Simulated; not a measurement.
# CuO2: a scan of the volume

Aim, for CuO2: follow energy and moments against volume.

Computed with an electronic-structure code (DFT r2SCAN+U, scalar-relativistic, plane waves, PAW, unless a step's input says otherwise).

## (1) The starting structure

Symmetry: Fm-3m, No. 225, cubic system. The conventional cell has a = 4.853 Å, b = 4.853 Å, c = 4.853 Å, α = 90.00°, β = 90.00°, γ = 90.00°. Around Cu (site symmetry m-3m) lie 8 O at 2.10 Å. Around O (site symmetry -43m) lie 4 Cu at 2.10 Å.

As a file:

```cif
data_structure
_symmetry_space_group_name_H-M 'Fm-3m'
_symmetry_Int_Tables_number 225
_cell_length_a 4.8535
_cell_length_b 4.8535
_cell_length_c 4.8535
_cell_angle_alpha 90.000
_cell_angle_beta 90.000
_cell_angle_gamma 90.000
_cell_volume 114.33
loop_
_atom_site_label
_atom_site_type_symbol
_atom_site_symmetry_multiplicity
_atom_site_Wyckoff_symbol
_atom_site_fract_x
_atom_site_fract_y
_atom_site_fract_z
_atom_site_occupancy
Cu1 Cu 4 a 0.00000 0.00000 0.00000 1
O1 O 8 c 0.25000 0.75000 0.75000 1
```

It is the result of an earlier relaxation at this level (volume 9.53 Å³/atom; gap on the mesh: none (metal), site moments up to 1.1 μB).

This is a hypothetical structure, made by putting the elements on a prototype's sites.

## (2) V/V0 = 0.8, start: antiferromagnetic, doubled cell, propagation vector (0, 0, 1/2)

input.yaml

```yaml
crystal:
  lattice:
    - [0.0, 2.2527855281, 2.2527855281]
    - [2.2527855281, 0.0, 2.2527855281]
    - [4.5055710563, 4.5055710563, 0.0]
  atoms:
    - { symbol: Cu, position: [1.0, 0.0, 0.0], spin: 1.0 }
    - { symbol: O, position: [0.25, 0.25, 0.125] }
    - { symbol: O, position: [0.75, 0.75, 0.375] }
    - { symbol: Cu, position: [1.0, 0.0, 0.5], spin: -1.0 }
    - { symbol: O, position: [0.25, 0.25, 0.625] }
    - { symbol: O, position: [0.75, 0.75, 0.875] }
basis:
  ecutwfc: 500
kpoints:
  mp_grid: { grid: [14, 14, 7] }
hamiltonian:
  xc: r2scan
  hubbard: { sites: [{ species: Cu, l: d, u_eff: 4.0 }] }
scf:
  occupations: { method: gaussian, width: 0.1 }
output:
  forces: true
  stress: true
  eigenvalues: true
  populations: true
magnetization:
  spin_polarized: true
```

On the command line:

```console
$ dft run input.yaml --threads 1 --pin off --max-ram 2560MiB --backend cpu --events-out ev --progress --plain --runs-dir out
```

Log, cut to the lines that bear on the results:

```text
Warning: RAYON_NUM_THREADS=1 ignored (pool sized by the plan → 1); use --threads N
Cu: projections on atomic orbitals take those of the free atom [Ne] 3s2 3p6 3d10 4s1, of charge +0.00 (hamiltonian.pseudopotentials.projection_atoms); the dataset's partial waves leave at most 2.0e-6 of an orbital's norm unspanned inside its sphere
O: projections on atomic orbitals take those of the free atom [He] 2s2 2p4, of charge +0.00 (hamiltonian.pseudopotentials.projection_atoms); the dataset's partial waves leave at most 1.9e-8 of an orbital's norm unspanned inside its sphere
[...]
Pseudopotentials: kind: paw
Pseudopotential: Cu, paw, valence charge 19, recommended cutoff 500 eV (meta_gga), Cu.paw
Pseudopotential: O, paw, valence charge 6, recommended cutoff 500 eV (meta_gga), O.paw
Functional definition: r2SCAN
[...]
Crystal: 6 atoms, lattice volume = 45.732 Å³
Basis set: ecut = 500 eV, 1141 PW (Γ), exchange–correlation on 96×96×192 points (64 copies of the dense FFT grid, shifted against one another)
Bands: 39, of which v1, the nominal top of the filled ones, is band 31 counted from 1 (30 counted from 0)
Symmetry: 12 space group operations
Space group: R-3m (ITA 166), of the structure as read, at distance tolerance 3.6e-5 Å
Magnetic group: BNS 166.102 (UNI 1332), of the structure as read, at distance tolerance 3.6e-5 Å
k-points: 144 of 1372
[...]
Starting moments: Σ|m| = 2 μB on 2 of 6 sites
[...]
SCF converged after 29 iterations
Magnetization: 0.0000 μB (31.0000 up, 31.0000 down)
Absolute magnetization: 3.6965 μB (∫|ρ↑−ρ↓|, with the PAW one-centre terms)
Spin contamination: 1.9996 ħ² per cell (⟨S²⟩ above its minimum at these occupations)
Per-site moments (μB) at R_I (Å): [(0.8442268368909693, 0.8047749173546582), (0.3397397328870341, 0.8047749173546583), (-0.3397397328870343, 0.8047749173546582), (-0.8442268368909693, 0.8047749173546582), (-0.3397397328870341, 0.8047749173546583), (0.33973973288703435, 0.8047749173546582)]
Free energy (F): -15521.517339 eV
[...]
E sigma→0 (E₀):  -15521.508887 eV
Entropy (-TS):   -0.016904 eV (-2.817 meV/atom)
Fermi energy:    13.590096 eV
[...]
--- Forces (eV/Å), atoms counted from 1 ---
  atom   1  Cu    -0.00000000     0.00000000     0.00000000
  atom   2  O      0.07972651     0.07972651    -0.07972651
  atom   3  O     -0.07972651    -0.07972651     0.07972651
  atom   4  Cu     0.00000000     0.00000000    -0.00000000
  atom   5  O      0.07972651     0.07972651    -0.07972651
  atom   6  O     -0.07972651    -0.07972651     0.07972651
[...]
--- Stress (GPa, compression-positive) ---
       55.725493      -3.856547       3.856547
       -3.856547      55.725493       3.856547
        3.856547       3.856547      55.725493
  P = ⅓ Tr σ = 55.7255 GPa (557.255 kbar)
--- Band table (eV; the first three rows and the last of 288) ---
[...]
Occupation matrices written to <dir>
--- Löwdin populations: 6 sites ---
  site symbol       q [e]    m [muB]
     0     Cu     17.5867     0.7062
     1      O      6.6386     0.3995
     2      O      6.6386    -0.3995
     3     Cu     17.5867    -0.7062
     4      O      6.6386    -0.3995
     5      O      6.6386     0.3995
  spilling = 0.004386 (of n_electrons = 62.000000)
```

It took 46 s on 1 thread of Intel Xeon Platinum 8559C (Emerald Rapids), shared host; peak memory 0.99 GiB.

Result: -2586.9181 eV/atom at zero smearing, pressure 55.73 GPa, largest force 0.138 eV/Å and no gap on the mesh. Site moments in spheres: Cu +0.84, O +0.34 (×2), O -0.34 (×2), Cu -0.84 μB; cell moment 0.00 μB. The log warns that the count of filled bands differs between k-points; that the state wasn't tested for a lower one.

## (3) V/V0 = 0.86, start: antiferromagnetic, doubled cell, propagation vector (0, 0, 1/2)

input.yaml: that of step 2 with these lines changed.

```diff
@@ -2,5 +2,5 @@
   lattice:
-    - [0.0, 2.2527855281, 2.2527855281]
-    - [2.2527855281, 0.0, 2.2527855281]
-    - [4.5055710563, 4.5055710563, 0.0]
+    - [0.0, 2.3077530608, 2.3077530608]
+    - [2.3077530608, 0.0, 2.3077530608]
+    - [4.6155061216, 4.6155061216, 0.0]
   atoms:
@@ -26,2 +26,6 @@
   populations: true
+  write_density: true
+  write_potential: true
+  elf: true
+  volumetric_format: npy
 magnetization:
```

On the command line:

```console
$ dft run input.yaml --threads 1 --pin off --max-ram 2560MiB --backend cpu --events-out ev --progress --plain --runs-dir out
```

Log:

```text
Warning: RAYON_NUM_THREADS=1 ignored (pool sized by the plan → 1); use --threads N
Cu: projections on atomic orbitals take those of the free atom [Ne] 3s2 3p6 3d10 4s1, of charge +0.00 (hamiltonian.pseudopotentials.projection_atoms); the dataset's partial waves leave at most 2.0e-6 of an orbital's norm unspanned inside its sphere
O: projections on atomic orbitals take those of the free atom [He] 2s2 2p4, of charge +0.00 (hamiltonian.pseudopotentials.projection_atoms); the dataset's partial waves leave at most 1.9e-8 of an orbital's norm unspanned inside its sphere
Engine: dft, x86_64-unknown-linux-gnu
Pseudopotentials: kind: paw
Pseudopotential: Cu, paw, valence charge 19, recommended cutoff 500 eV (meta_gga), Cu.paw
Pseudopotential: O, paw, valence charge 6, recommended cutoff 500 eV (meta_gga), O.paw
Functional definition: r2SCAN
  parameter k0 = 0.174
  parameter k1 = 0.065
  parameter a1 = 4.9479
  exchange = r2scan_x(k0 = k0, k1 = k1, a1 = a1)
  correlation = r2scan_c
Crystal: 6 atoms, lattice volume = 49.162 Å³
Basis set: ecut = 500 eV, 1237 PW (Γ), exchange–correlation on 96×96×192 points (64 copies of the dense FFT grid, shifted against one another)
Bands: 39, of which v1, the nominal top of the filled ones, is band 31 counted from 1 (30 counted from 0)
Symmetry: 12 space group operations
Space group: R-3m (ITA 166), of the structure as read, at distance tolerance 3.7e-5 Å
Magnetic group: BNS 166.102 (UNI 1332), of the structure as read, at distance tolerance 3.7e-5 Å
k-points: 144 of 1372
Non-local potential: Cu, projectors of the file, l = 0: 3, l = 1: 2, l = 2: 3, l = 3: 1
Non-local potential: O, projectors of the file, l = 0: 2, l = 1: 2, l = 2: 1
PAW form: soft (Blöchl's): semilocal exchange-correlation on the pseudo side does not see the compensation charge
PAW frozen core: Cu, regenerated for the run's functional (the file was generated under x = pbe(κ = 0.804, μ = 0.2195149727645171), c = pbe(β = 0.06672455060314922))
PAW frozen core: O, regenerated for the run's functional (the file was generated under x = pbe(κ = 0.804, μ = 0.2195149727645171), c = pbe(β = 0.06672455060314922))
PAW one-centre angular grid: Cu, 590 points (default); XC on 160 Gauss nodes
PAW one-centre angular grid: O, 302 points (default); XC on 160 Gauss nodes
Initial density: superposition of atomic densities (chi_scale 0.1, normalization cell, long waves kept (reshape's long-wave potential 0.00 eV rms))
Starting moments: Σ|m| = 2 μB on 2 of 6 sites
Starting magnetic order: antiferromagnet; a translation exchanges its spin sublattices: spin-degenerate at every k-point
Initial wavefunctions: pseudopotential atomic-orbital guess
Functional: x = r2scan, c = r2scan; τ floored in thin density (d = 2e-4 eV/Å³)
SCF iter   1: F=—  HF=-15521.671851 eV  |F-HF|=—  |Δ(HF+E_count)|=         —  Δρ=1.05e-1 (↑1.05e-1 ↓1.05e-1)  dr2=7.64e0  dr2_τ=2.96e-2  dr2_m=2.60e0  M=0.000 μB ∫|m|=0.832 μB  β_m=0.30  ethr=3.10e-3  ⟨swp⟩=5.1  Hψ=18757  notcnv=0  defer=17
preconditioner: auto → Kerker (q_TF=auto, 2.836 Å⁻¹)  [metal: Δε(μ)=0.004 eV  Ē_g=15.458 eV  σ=0.100 eV  W_gap=0.02  n_scr=22 (ndim 8)  ℏωp=35.9 eV  f_vac=0.020  D(μ)=7.45/eV (n_scr^D=128)]
spin=Collinear: Kerker preconditioning applied to the charge; magnetization (m = ρ↑ − ρ↓) channel mixes plain (no charge-response kernel on spin).
SCF iter   2: F=—  HF=-15521.149260 eV  |F-HF|=—  |Δ(HF+E_count)|=   5.23e-1  Δρ=4.96e-2 (↑4.96e-2 ↓4.96e-2)  dr2=2.19e0  dr2_τ=5.36e-2  dr2_m=1.56e-1  M=0.000 μB ∫|m|=1.930 μB  β_m=0.30  ethr=3.10e-3  ⟨swp⟩=2.2  Hψ=10563  notcnv=0  defer=157  κ⁻¹=1.0e0(r=1)
SCF iter   3: F=—  HF=-15521.395216 eV  |F-HF|=—  |Δ(HF+E_count)|=   2.46e-1  Δρ=2.67e-2 (↑2.67e-2 ↓2.67e-2)  dr2=1.69e-1  dr2_τ=1.10e-2  dr2_m=2.14e-1  M=0.000 μB ∫|m|=2.035 μB  β_m=0.30  ethr=3.10e-3  ⟨swp⟩=2.0  Hψ=9399  notcnv=0  defer=155  κ⁻¹=3.5e-4(r=2)
SCF iter   4: F=—  HF=-15522.064251 eV  |F-HF|=—  |Δ(HF+E_count)|=   6.69e-1  Δρ=3.53e-2 (↑3.53e-2 ↓3.53e-2)  dr2=1.03e0  dr2_τ=8.58e-3  dr2_m=2.65e-1  M=0.000 μB ∫|m|=2.578 μB  β_m=1.00  ethr=2.72e-4  ⟨swp⟩=2.6  Hψ=11125  notcnv=0  defer=151  κ⁻¹=4.6e-5(r=3)
SCF iter   5: F=—  HF=-15522.093757 eV  |F-HF|=—  |Δ(HF+E_count)|=   2.95e-2  Δρ=2.05e-2 (↑2.05e-2 ↓2.05e-2)  dr2=4.57e-1  dr2_τ=4.80e-3  dr2_m=6.06e-2  M=0.000 μB ∫|m|=2.981 μB  β_m=1.00  ethr=2.72e-4  ⟨swp⟩=2.0  Hψ=12155  notcnv=0  defer=154  κ⁻¹=3.8e-5(r=4)
SCF iter   6: F=—  HF=-15522.136510 eV  |F-HF|=—  |Δ(HF+E_count)|=   4.28e-2  Δρ=9.64e-3 (↑9.64e-3 ↓9.64e-3)  dr2=8.65e-3  dr2_τ=2.74e-3  dr2_m=3.63e-2  M=0.000 μB ∫|m|=3.126 μB  β_m=0.30  ethr=2.72e-4  ⟨swp⟩=2.3  Hψ=9530  notcnv=0  defer=154
Mixer restart at iter 6: flushing history
spin-set hold released at iteration 6 (site moments contracting): the magnetisation degrees of freedom join the quasi-Newton model from the next iteration; the mixer history was flushed
SCF iter   7: F=—  HF=-15522.239131 eV  |F-HF|=—  |Δ(HF+E_count)|=   1.03e-1  Δρ=7.80e-3 (↑7.80e-3 ↓7.80e-3)  dr2=2.17e-2  dr2_τ=5.26e-4  dr2_m=2.13e-2  M=0.000 μB ∫|m|=3.249 μB  β_m=0.30  ethr=1.39e-5  ⟨swp⟩=2.0  Hψ=11369  notcnv=0  defer=154  κ⁻¹=1.0e0(r=1)
SCF iter   8: F=—  HF=-15522.273884 eV  |F-HF|=—  |Δ(HF+E_count)|=   3.48e-2  Δρ=7.29e-3 (↑7.29e-3 ↓7.29e-3)  dr2=7.16e-3  dr2_τ=4.46e-4  dr2_m=2.13e-2  M=0.000 μB ∫|m|=3.286 μB  β_m=0.30  ethr=1.39e-5  ⟨swp⟩=2.3  Hψ=9592  notcnv=0  defer=154  κ⁻¹=6.0e-2(r=2)
SCF iter   9: F=—  HF=-15522.361406 eV  |F-HF|=—  |Δ(HF+E_count)|=   8.75e-2  Δρ=6.66e-3 (↑6.66e-3 ↓6.66e-3)  dr2=3.71e-3  dr2_τ=3.42e-4  dr2_m=1.86e-2  M=0.000 μB ∫|m|=3.438 μB  β_m=0.30  ethr=1.16e-5  ⟨swp⟩=2.0  Hψ=10831  notcnv=0  defer=154  κ⁻¹=4.9e-3(r=3)
[... 12 lines left out ...]
SCF iter  21: F=-15522.414844 eV  HF=-15522.414844 eV  |F-HF|=2.20e-8  |Δ(HF+E_count)|=   1.76e-7  Δρ=6.93e-6 (↑6.93e-6 ↓6.93e-6)  dr2=1.00e-8  dr2_τ=5.02e-10  dr2_m=1.62e-8  M=0.000 μB ∫|m|=3.728 μB  β_m=0.30  ethr=1.61e-10  ⟨swp⟩=11.5  Hψ=36508  notcnv=0  κ⁻¹=7.8e-6(r=8)
SCF iter  22: F=-15522.414844 eV  HF=-15522.414844 eV  |F-HF|=3.62e-9  |Δ(HF+E_count)|=   2.19e-8  Δρ=4.67e-6 (↑4.67e-6 ↓4.67e-6)  dr2=1.27e-8  dr2_τ=2.66e-10  dr2_m=5.73e-9  M=0.000 μB ∫|m|=3.728 μB  ethr=1.62e-11  ⟨swp⟩=5.0  Hψ=30440  notcnv=0
SCF 1 converged in 22 iterations: F = -15522.414844 eV  dr2 = 1.27e-8
Initial density: read from a saved state, or passed on in memory by an earlier SCF of this step, an earlier step, the calling program or the single point that the run made first
Starting moments: Σ|m| = 2 μB on 2 of 6 sites; this step starts from the density that it was given
Initial wavefunctions: those read from a saved state, or passed on in memory by an earlier step or the calling program
the translation (0, 0, 0.5) carries every atom to within crystal.symmetry.tolerance of an atom of its element with the starting moment reversed, but both spin channels are solved: the run starts from a saved state that isn't shown to keep it, or this solve from the single point that its walk made first
iter 1 solved again at ethr=2.04e-11 eV; its pass at ethr=1.61e-6 eV (dr2=1.27e-8 eV) is discarded
SCF iter   1: F=—  HF=-15522.414844 eV  |F-HF|=—  |Δ(HF+E_count)|=         —  Δρ=4.67e-6 (↑4.67e-6 ↓4.67e-6)  dr2=1.27e-8  dr2_τ=2.66e-10  dr2_m=5.73e-9  M=-0.000 μB ∫|m|=3.728 μB  ethr=2.04e-11  ⟨swp⟩=1.0  Hψ=48338  notcnv=0
preconditioner: auto → Kerker (q_TF=auto, 2.836 Å⁻¹)  [metal: Δε(μ)=0.053 eV  Ē_g=15.202 eV  σ=0.100 eV  W_gap=0.28  n_scr=22 (ndim 8)  ℏωp=35.9 eV  f_vac=0.055  D(μ)=3.56/eV (n_scr^D=36)]
spin=Collinear: Kerker preconditioning applied to the charge; magnetization (m = ρ↑ − ρ↓) channel mixes plain (no charge-response kernel on spin).
SCF iter   2: F=—  HF=-15522.414692 eV  |F-HF|=—  |Δ(HF+E_count)|=   1.52e-4  Δρ=8.33e-4 (↑7.54e-4 ↓8.33e-4)  dr2=4.21e-4  dr2_τ=1.48e-5  dr2_m=1.63e-4  M=-0.086 μB ∫|m|=3.727 μB  ethr=1.61e-6  ⟨swp⟩=1.0  Hψ=43462  notcnv=0
SCF iter   3: F=—  HF=-15522.791916 eV  |F-HF|=—  |Δ(HF+E_count)|=   3.77e-1  Δρ=3.34e-2 (↑2.87e-2 ↓3.34e-2)  dr2=1.93e0  dr2_τ=1.01e-2  dr2_m=6.56e-2  M=-1.748 μB ∫|m|=3.915 μB  ethr=1.33e-6  ⟨swp⟩=1.0  Hψ=44487  notcnv=0
SCF iter   4: F=—  HF=-15522.617821 eV  |F-HF|=—  |Δ(HF+E_count)|=   1.74e-1  Δρ=7.92e-3 (↑7.92e-3 ↓7.00e-3)  dr2=6.97e-2  dr2_τ=1.31e-3  dr2_m=1.08e-2  M=-1.814 μB ∫|m|=3.857 μB  ethr=1.61e-6  ⟨swp⟩=1.0  Hψ=37134  notcnv=0
SCF iter   5: F=—  HF=-15522.615320 eV  |F-HF|=—  |Δ(HF+E_count)|=   2.50e-3  Δρ=3.40e-3 (↑3.40e-3 ↓2.09e-3)  dr2=1.36e-3  dr2_τ=2.69e-4  dr2_m=3.15e-3  M=-1.869 μB ∫|m|=3.919 μB  ethr=1.61e-6  ⟨swp⟩=1.0  Hψ=32876  notcnv=0
SCF iter   6: F=—  HF=-15522.619984 eV  |F-HF|=—  |Δ(HF+E_count)|=   4.66e-3  Δρ=5.62e-4 (↑4.63e-4 ↓5.62e-4)  dr2=3.39e-4  dr2_τ=6.03e-6  dr2_m=4.39e-5  M=-1.993 μB ∫|m|=3.891 μB  ethr=1.61e-6  ⟨swp⟩=1.0  Hψ=30487  notcnv=0
SCF iter   7: F=—  HF=-15522.620016 eV  |F-HF|=—  |Δ(HF+E_count)|=   3.21e-5  Δρ=3.65e-4 (↑1.52e-4 ↓3.65e-4)  dr2=5.33e-5  dr2_τ=1.81e-6  dr2_m=2.00e-5  M=-1.998 μB ∫|m|=3.885 μB  ethr=7.26e-7  ⟨swp⟩=1.0  Hψ=23616  notcnv=0
```

It took 4.7 min on 1 thread of Intel Xeon Platinum 8559C (Emerald Rapids), shared host.

The run hit its time limit, so its numbers aren't used.

## (4) V/V0 = 0.92, start: antiferromagnetic, doubled cell, propagation vector (0, 0, 1/2)

input.yaml: that of step 3 with these lines changed.

```diff
@@ -2,5 +2,5 @@
   lattice:
-    - [0.0, 2.3077530608, 2.3077530608]
-    - [2.3077530608, 0.0, 2.3077530608]
-    - [4.6155061216, 4.6155061216, 0.0]
+    - [0.0, 2.3602198634, 2.3602198634]
+    - [2.3602198634, 0.0, 2.3602198634]
+    - [4.7204397267, 4.7204397267, 0.0]
   atoms:
@@ -26,6 +26,2 @@
   populations: true
-  write_density: true
-  write_potential: true
-  elf: true
-  volumetric_format: npy
 magnetization:
```

On the command line:

```console
$ dft run input.yaml --threads 1 --pin off --max-ram 2560MiB --backend cpu --events-out ev --progress --plain --runs-dir out
```

Log, cut to the lines that bear on the results:

```text
Warning: RAYON_NUM_THREADS=1 ignored (pool sized by the plan → 1); use --threads N
Cu: projections on atomic orbitals take those of the free atom [Ne] 3s2 3p6 3d10 4s1, of charge +0.00 (hamiltonian.pseudopotentials.projection_atoms); the dataset's partial waves leave at most 2.0e-6 of an orbital's norm unspanned inside its sphere
O: projections on atomic orbitals take those of the free atom [He] 2s2 2p4, of charge +0.00 (hamiltonian.pseudopotentials.projection_atoms); the dataset's partial waves leave at most 1.9e-8 of an orbital's norm unspanned inside its sphere
[...]
Pseudopotentials: kind: paw
Pseudopotential: Cu, paw, valence charge 19, recommended cutoff 500 eV (meta_gga), Cu.paw
Pseudopotential: O, paw, valence charge 6, recommended cutoff 500 eV (meta_gga), O.paw
Functional definition: r2SCAN
[...]
Crystal: 6 atoms, lattice volume = 52.592 Å³
[...]
Fermi energy:    10.665031 eV
[...]
--- Forces (eV/Å), atoms counted from 1 ---
  atom   1  Cu     0.00000000     0.00000000     0.00000000
  atom   2  O      0.02634576     0.02634576    -0.02634576
  atom   3  O     -0.02634576    -0.02634576     0.02634576
  atom   4  Cu     0.00000000     0.00000000    -0.00000000
  atom   5  O      0.02634576     0.02634576    -0.02634576
  atom   6  O     -0.02634576    -0.02634576     0.02634576
[...]
--- Stress (GPa, compression-positive) ---
       11.594204      -3.617045       3.617045
       -3.617045      11.594204       3.617045
        3.617045       3.617045      11.594204
  P = ⅓ Tr σ = 11.5942 GPa (115.942 kbar)
--- Band table (eV; the first three rows and the last of 288) ---
[...]
Occupation matrices written to <dir>
--- Löwdin populations: 6 sites ---
  site symbol       q [e]    m [muB]
     0     Cu     17.6513     0.6593
     1      O      6.6085     0.4531
     2      O      6.6085    -0.4531
     3     Cu     17.6513    -0.6593
     4      O      6.6085    -0.4531
     5      O      6.6085     0.4531
  spilling = 0.004249 (of n_electrons = 62.000000)
```

Wall time 64 s (1 thread of Intel Xeon Platinum 8559C (Emerald Rapids), shared host); peak memory 1.1 GiB.

Read-out: -2587.1394 eV/atom at zero smearing, pressure 11.59 GPa, largest force 0.046 eV/Å and no gap on the mesh. Site moments in spheres: Cu +0.79, O +0.40 (×2), O -0.40 (×2), Cu -0.79 μB; cell moment 0.00 μB. The log warns that the count of filled bands differs between k-points; that the state wasn't tested for a lower one.

## (5) V/V0 = 0.96, start: antiferromagnetic, doubled cell, propagation vector (0, 0, 1/2)

input.yaml: that of step 4 with these lines changed.

```diff
@@ -2,5 +2,5 @@
   lattice:
-    - [0.0, 2.3602198634, 2.3602198634]
-    - [2.3602198634, 0.0, 2.3602198634]
-    - [4.7204397267, 4.7204397267, 0.0]
+    - [0.0, 2.393941846, 2.393941846]
+    - [2.393941846, 0.0, 2.393941846]
+    - [4.787883692, 4.787883692, 0.0]
   atoms:
```

On the command line:

```console
$ dft run input.yaml --threads 1 --pin off --max-ram 2560MiB --backend cpu --events-out ev --progress --plain --runs-dir out
```

Log, cut to the lines that bear on the results:

```text
Warning: RAYON_NUM_THREADS=1 ignored (pool sized by the plan → 1); use --threads N
Cu: projections on atomic orbitals take those of the free atom [Ne] 3s2 3p6 3d10 4s1, of charge +0.00 (hamiltonian.pseudopotentials.projection_atoms); the dataset's partial waves leave at most 2.0e-6 of an orbital's norm unspanned inside its sphere
O: projections on atomic orbitals take those of the free atom [He] 2s2 2p4, of charge +0.00 (hamiltonian.pseudopotentials.projection_atoms); the dataset's partial waves leave at most 1.9e-8 of an orbital's norm unspanned inside its sphere
[...]
Pseudopotentials: kind: paw
Pseudopotential: Cu, paw, valence charge 19, recommended cutoff 500 eV (meta_gga), Cu.paw
Pseudopotential: O, paw, valence charge 6, recommended cutoff 500 eV (meta_gga), O.paw
Functional definition: r2SCAN
[...]
Crystal: 6 atoms, lattice volume = 54.878 Å³
[...]
Fermi energy:    9.853264 eV
[...]
--- Forces (eV/Å), atoms counted from 1 ---
  atom   1  Cu    -0.00000000     0.00000000     0.00000000
  atom   2  O      0.01749573     0.01749573    -0.01749573
  atom   3  O     -0.01749573    -0.01749573     0.01749573
  atom   4  Cu    -0.00000000    -0.00000000     0.00000000
  atom   5  O      0.01749573     0.01749573    -0.01749573
  atom   6  O     -0.01749573    -0.01749573     0.01749573
[...]
--- Stress (GPa, compression-positive) ---
        2.676703      -3.591684       3.591684
       -3.591684       2.676703       3.591684
        3.591684       3.591684       2.676703
  P = ⅓ Tr σ = 2.6767 GPa (26.767 kbar)
--- Band table (eV; the first three rows and the last of 288) ---
[...]
Occupation matrices written to <dir>
--- Löwdin populations: 6 sites ---
  site symbol       q [e]    m [muB]
     0     Cu     17.6713     0.6434
     1      O      6.5992     0.4736
     2      O      6.5992    -0.4736
     3     Cu     17.6713    -0.6434
     4      O      6.5992    -0.4736
     5      O      6.5992     0.4736
  spilling = 0.004207 (of n_electrons = 62.000000)
```

It took 74 s on 1 thread of Intel Xeon Platinum 8559C (Emerald Rapids), shared host; peak memory 1.1 GiB.

This run gives -2587.1560 eV/atom at zero smearing, pressure 2.68 GPa, largest force 0.030 eV/Å and no gap on the mesh. Site moments in spheres: Cu +0.77, O +0.42 (×2), O -0.42 (×2), Cu -0.77 μB; cell moment 0.00 μB. The log warns that the count of filled bands differs between k-points; that the state wasn't tested for a lower one.

(Part 1 of 2 ends here.)
